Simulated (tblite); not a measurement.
# CH6BClGe (SMILES C[BH][GeH2][Cl]): a chain of runs

Aim: a single-point energy (GFN1-xTB), then a single-point energy (GFN1-xTB), then the energy, then the energy, then the energy of CH6BClGe. The setting varied is the accuracy. Input form: an ASE script.

Program for the calculation: tblite 0.8.0.

3 further runs of the same task are left out: 3 set aside as unsound or not needed.

**1. Starting point**

CH6BClGe: 10 atoms, total charge 0, spin state singlet. As SMILES, `C[BH][GeH2][Cl]`. The shape comes from GFN2-xTB, which is rough for such elements, and wasn't checked as a minimum. This is one conformer, not always the lowest.

Bond lengths: C1–B2 1.556 Å, B2–Ge3 2.032 Å, Ge3–Cl4 2.128 Å, C1–H5 1.093 Å, C1–H6 1.086 Å, C1–H7 1.092 Å, B2–H8 1.168 Å, Ge3–H9 1.522 Å, Ge3–H10 1.522 Å. Some angles: C1–B2–Ge3 119.0°, B2–Ge3–Cl4 111.9°, C1–B2–H8 121.5°, Ge3–B2–H8 119.5°, B2–C1–H5 109.8°, B2–C1–H6 115.9°, B2–C1–H7 110.2°, B2–Ge3–H9 117.5°, B2–Ge3–H10 117.3°, Cl4–Ge3–H9 103.8°.

**2. The energy at GFN1-xTB (accuracy 3) (run 4)**

The input, start.xyz:

```xyz
10

C     -1.149320     1.046620    -0.199910
B     -0.459960    -0.252500    -0.707290
Ge     1.159280    -0.964900     0.292780
Cl     1.681380     0.273780     1.942550
H     -0.427640     1.867020    -0.187440
H     -2.020280     1.372860    -0.761450
H     -1.440260     0.934100     0.847080
H     -0.850200    -0.822490    -1.649220
H      2.460360    -1.102130    -0.484100
H      1.046640    -2.352370     0.906990
```

The input, script.py:

```python
import json
import numpy as np
from ase.io import read
from tblite.ase import TBLite
from ase.units import Hartree
from ase.units import Debye

atoms = read("start.xyz")
start = atoms.get_positions()

atoms.calc = TBLite(method="GFN1-xTB", accuracy=3)
print(f"Potential energy: {atoms.get_potential_energy() / Hartree:.6f} Eh")
print(f"Dipole: {np.linalg.norm(atoms.get_dipole_moment()) / Debye:.4f} D")
print("Charges:", np.round(atoms.get_charges(), 4))
json.dump(dict(energy=atoms.get_potential_energy(), forces=atoms.get_forces().tolist(), dipole=atoms.get_dipole_moment().tolist(), charges=atoms.get_charges().tolist(),
               symbols=atoms.get_chemical_symbols(), start=start.tolist(), final=atoms.positions.tolist()), open("results.json", "w"))
```

Command:

```bash
$ python script.py
```

Output:

```text
------------------------------------------------------------
  cycle        total energy    energy error   density error
------------------------------------------------------------
      1     -12.58422308911  -1.2689251E+01   4.6547316E-01
      2     -12.63283408613  -4.8610997E-02   2.8870204E-01
      3     -12.59607079565   3.6763290E-02   1.9252698E-01
      4     -12.70696705674  -1.1089626E-01   2.3593493E-02
      5     -12.70852970228  -1.5626455E-03   7.6817074E-03
      6     -12.70852938873   3.1355111E-07   2.9403369E-03
      7     -12.70855377031  -2.4381584E-05   4.3364342E-04
      8     -12.70855332844   4.4187126E-07   5.3028456E-04
      9     -12.70855424985  -9.2140921E-07   3.2779423E-05
------------------------------------------------------------

 total:                                   0.040 sec
Potential energy: -12.708554 Eh
Dipole: 2.6987 D
Charges: [-0.1719  0.1792  0.1269 -0.1238  0.0624  0.0403  0.0611 -0.0598 -0.0571
 -0.0572]
```

Wall time 2.9 s (1 thread of Intel Xeon at 2.50GHz (Skylake/Cascade Lake), shared host); peak memory 0.089 GiB.

**3. A single-point energy at GFN1-xTB (run 5)**

The input, input.xyz:

```xyz
10

C     -1.149320     1.046620    -0.199910
B     -0.459960    -0.252500    -0.707290
Ge     1.159280    -0.964900     0.292780
Cl     1.681380     0.273780     1.942550
H     -0.427640     1.867020    -0.187440
H     -2.020280     1.372860    -0.761450
H     -1.440260     0.934100     0.847080
H     -0.850200    -0.822490    -1.649220
H      2.460360    -1.102130    -0.484100
H      1.046640    -2.352370     0.906990
```

The input, run.py:

```python
"""GFN1-xTB single point with ASE"""
import json
import numpy as np
from ase.io import read
from tblite.ase import TBLite
from ase.units import Debye

mol = read("input.xyz")
start = mol.get_positions()

mol.calc = TBLite(method="GFN1-xTB", charge=0, accuracy=1)
print(f"E: {mol.get_potential_energy():.6f} eV")
print(f"Dipole: {np.linalg.norm(mol.get_dipole_moment()) / Debye:.4f} D")
for a, q in zip(mol, mol.get_charges()):
    print(f"{a.symbol}{a.index + 1} {q:+.4f}")
json.dump(dict(energy=mol.get_potential_energy(), forces=mol.get_forces().tolist(), dipole=mol.get_dipole_moment().tolist(), charges=mol.get_charges().tolist(),
               symbols=mol.get_chemical_symbols(), start=start.tolist(), final=mol.positions.tolist()), open("results.json", "w"))
```

Command:

```bash
$ python run.py
```

Output:

```text
------------------------------------------------------------
  cycle        total energy    energy error   density error
------------------------------------------------------------
      1     -12.58422308911  -1.2689251E+01   4.6547316E-01
      2     -12.63283408613  -4.8610997E-02   2.8870204E-01
      3     -12.59607079565   3.6763290E-02   1.9252698E-01
      4     -12.70696705674  -1.1089626E-01   2.3593493E-02
      5     -12.70852970228  -1.5626455E-03   7.6817074E-03
      6     -12.70852938873   3.1355111E-07   2.9403369E-03
      7     -12.70855377031  -2.4381584E-05   4.3364342E-04
      8     -12.70855332844   4.4187126E-07   5.3028456E-04
      9     -12.70855424985  -9.2140921E-07   3.2779423E-05
     10     -12.70855425249  -2.6359714E-09   4.3678241E-06
------------------------------------------------------------

 total:                                   0.013 sec
E: -345.817376 eV
Dipole: 2.6986 D
C1 -0.1719
B2 +0.1791
Ge3 +0.1270
Cl4 -0.1238
H5 +0.0624
H6 +0.0403
H7 +0.0611
H8 -0.0598
H9 -0.0571
H10 -0.0572
```

It took 2.3 s on 1 thread of Intel Xeon at 2.50GHz (Skylake/Cascade Lake), shared host; peak memory 0.09 GiB.

**4. The energy at GFN1-xTB (run 6)**

The input, molecule.xyz:

```xyz
10

C     -1.149320     1.046620    -0.199910
B     -0.459960    -0.252500    -0.707290
Ge     1.159280    -0.964900     0.292780
Cl     1.681380     0.273780     1.942550
H     -0.427640     1.867020    -0.187440
H     -2.020280     1.372860    -0.761450
H     -1.440260     0.934100     0.847080
H     -0.850200    -0.822490    -1.649220
H      2.460360    -1.102130    -0.484100
H      1.046640    -2.352370     0.906990
```

The input, xtb_job.py:

```python
# GFN1-xTB single point with ASE
import json
import numpy as np
from ase.io import read
from tblite.ase import TBLite
from ase.units import Debye

mol = read("molecule.xyz")
start = mol.get_positions()

mol.calc = TBLite(method="GFN1-xTB", charge=0, accuracy=0.3)
print(f"Potential energy: {mol.get_potential_energy():.6f} eV")
print(f"Dipole: {np.linalg.norm(mol.get_dipole_moment()) / Debye:.4f} D")
print("Charges:", np.round(mol.get_charges(), 4))
json.dump(dict(energy=mol.get_potential_energy(), forces=mol.get_forces().tolist(), dipole=mol.get_dipole_moment().tolist(), charges=mol.get_charges().tolist(),
               symbols=mol.get_chemical_symbols(), start=start.tolist(), final=mol.positions.tolist()), open("results.json", "w"))
```

Command:

```bash
$ python xtb_job.py
```

Output:

```text
------------------------------------------------------------
  cycle        total energy    energy error   density error
------------------------------------------------------------
      1     -12.58422308911  -1.2689251E+01   4.6547316E-01
      2     -12.63283408613  -4.8610997E-02   2.8870204E-01
      3     -12.59607079565   3.6763290E-02   1.9252698E-01
      4     -12.70696705674  -1.1089626E-01   2.3593493E-02
      5     -12.70852970228  -1.5626455E-03   7.6817074E-03
      6     -12.70852938873   3.1355111E-07   2.9403369E-03
      7     -12.70855377031  -2.4381584E-05   4.3364342E-04
      8     -12.70855332844   4.4187126E-07   5.3028456E-04
      9     -12.70855424985  -9.2140921E-07   3.2779423E-05
     10     -12.70855425249  -2.6359714E-09   4.3678241E-06
------------------------------------------------------------

 total:                                   0.015 sec
Potential energy: -345.817376 eV
Dipole: 2.6986 D
Charges: [-0.1719  0.1791  0.127  -0.1238  0.0624  0.0403  0.0611 -0.0598 -0.0571
 -0.0572]
```

Run time: 2.5 s. Hardware: 1 thread of Intel Xeon at 2.50GHz (Skylake/Cascade Lake), shared host; peak memory 0.09 GiB.

Run 7 isn't shown in full; the table further down has it.

**5. A single-point energy at GFN1-xTB (run 8)**

start.xyz is that of step 2.

The input, run.py:

```python
import json
import numpy as np
from ase.io import read
from tblite.ase import TBLite
from ase.units import Debye

system = read("start.xyz")
start = system.get_positions()

system.calc = TBLite(method="GFN1-xTB", accuracy=0.01)
print(f"Energy: {system.get_potential_energy():.6f} eV")
print(f"Dipole: {np.linalg.norm(system.get_dipole_moment()) / Debye:.4f} D")
for a, q in zip(system, system.get_charges()):
    print(f"{a.symbol}{a.index + 1} {q:+.4f}")
json.dump(dict(energy=system.get_potential_energy(), forces=system.get_forces().tolist(), dipole=system.get_dipole_moment().tolist(), charges=system.get_charges().tolist(),
               symbols=system.get_chemical_symbols(), start=start.tolist(), final=system.positions.tolist()), open("results.json", "w"))
```

Command:

```bash
$ python run.py
```

Output:

```text
------------------------------------------------------------
  cycle        total energy    energy error   density error
------------------------------------------------------------
      1     -12.58422308911  -1.2689251E+01   4.6547316E-01
      2     -12.63283408613  -4.8610997E-02   2.8870204E-01
      3     -12.59607079565   3.6763290E-02   1.9252698E-01
      4     -12.70696705674  -1.1089626E-01   2.3593493E-02
      5     -12.70852970228  -1.5626455E-03   7.6817074E-03
      6     -12.70852938873   3.1355111E-07   2.9403369E-03
      7     -12.70855377031  -2.4381584E-05   4.3364342E-04
      8     -12.70855332844   4.4187126E-07   5.3028456E-04
      9     -12.70855424985  -9.2140921E-07   3.2779423E-05
     10     -12.70855425249  -2.6359714E-09   4.3678241E-06
     11     -12.70855425255  -6.7190697E-11   6.2196255E-07
     12     -12.70855425256  -8.2067686E-13   2.6946615E-07
     13     -12.70855425256  -2.5224267E-13   2.1063767E-08
------------------------------------------------------------

 total:                                   0.038 sec
Energy: -345.817376 eV
Dipole: 2.6985 D
C1 -0.1719
B2 +0.1791
Ge3 +0.1270
Cl4 -0.1239
H5 +0.0624
H6 +0.0403
H7 +0.0611
H8 -0.0598
H9 -0.0571
H10 -0.0572
```

Run time: 4.5 s. Hardware: 1 thread of Intel Xeon at 2.50GHz (Skylake/Cascade Lake), shared host; peak memory 0.087 GiB.

**6. Overview of the runs**

```tsv
run	level	accuracy	energy (Eh)	dipole moment (D)	largest force (eV/Å)	wall time
4	GFN1-xTB (accuracy 3)	3	-12.708554	2.70	1.088	2.9 s
5	GFN1-xTB	1	-12.708554	2.70	1.088	2.3 s
6	GFN1-xTB	0.3	-12.708554	2.70	1.088	2.5 s
7	GFN1-xTB	0.1	-12.708554	2.70	1.088	3.3 s
8	GFN1-xTB	0.01	-12.708554	2.70	1.088	4.5 s
```

Convergence of the total energy of singlet CH6BClGe with the accuracy, against the last point:

```tsv
accuracy	from the last (mEh)	wall time
3	+0.000	2.9 s
1	+0.000	2.3 s
0.3	+0.000	2.5 s
0.1	+0.000	3.3 s
0.01	+0.000	4.5 s
```

Convergence of the dipole moment of singlet CH6BClGe with the accuracy, against the last point:

```tsv
accuracy	from the last (D)	wall time
3	+0.0002	2.9 s
1	+0.0000	2.3 s
0.3	+0.0000	2.5 s
0.1	-0.0000	3.3 s
0.01	+0.0000	4.5 s
```

**7. Outcome**

```
                                 quantity         value
            run 8, GFN1-xTB: total energy  -12.70855 Eh
           run 8, GFN1-xTB: dipole moment        2.70 D
run 8, GFN1-xTB: largest force on an atom    1.088 eV/Å
```

The total energy agrees within 0.001 eV over the runs. All runs together took 16 s, the longest 4.5 s.
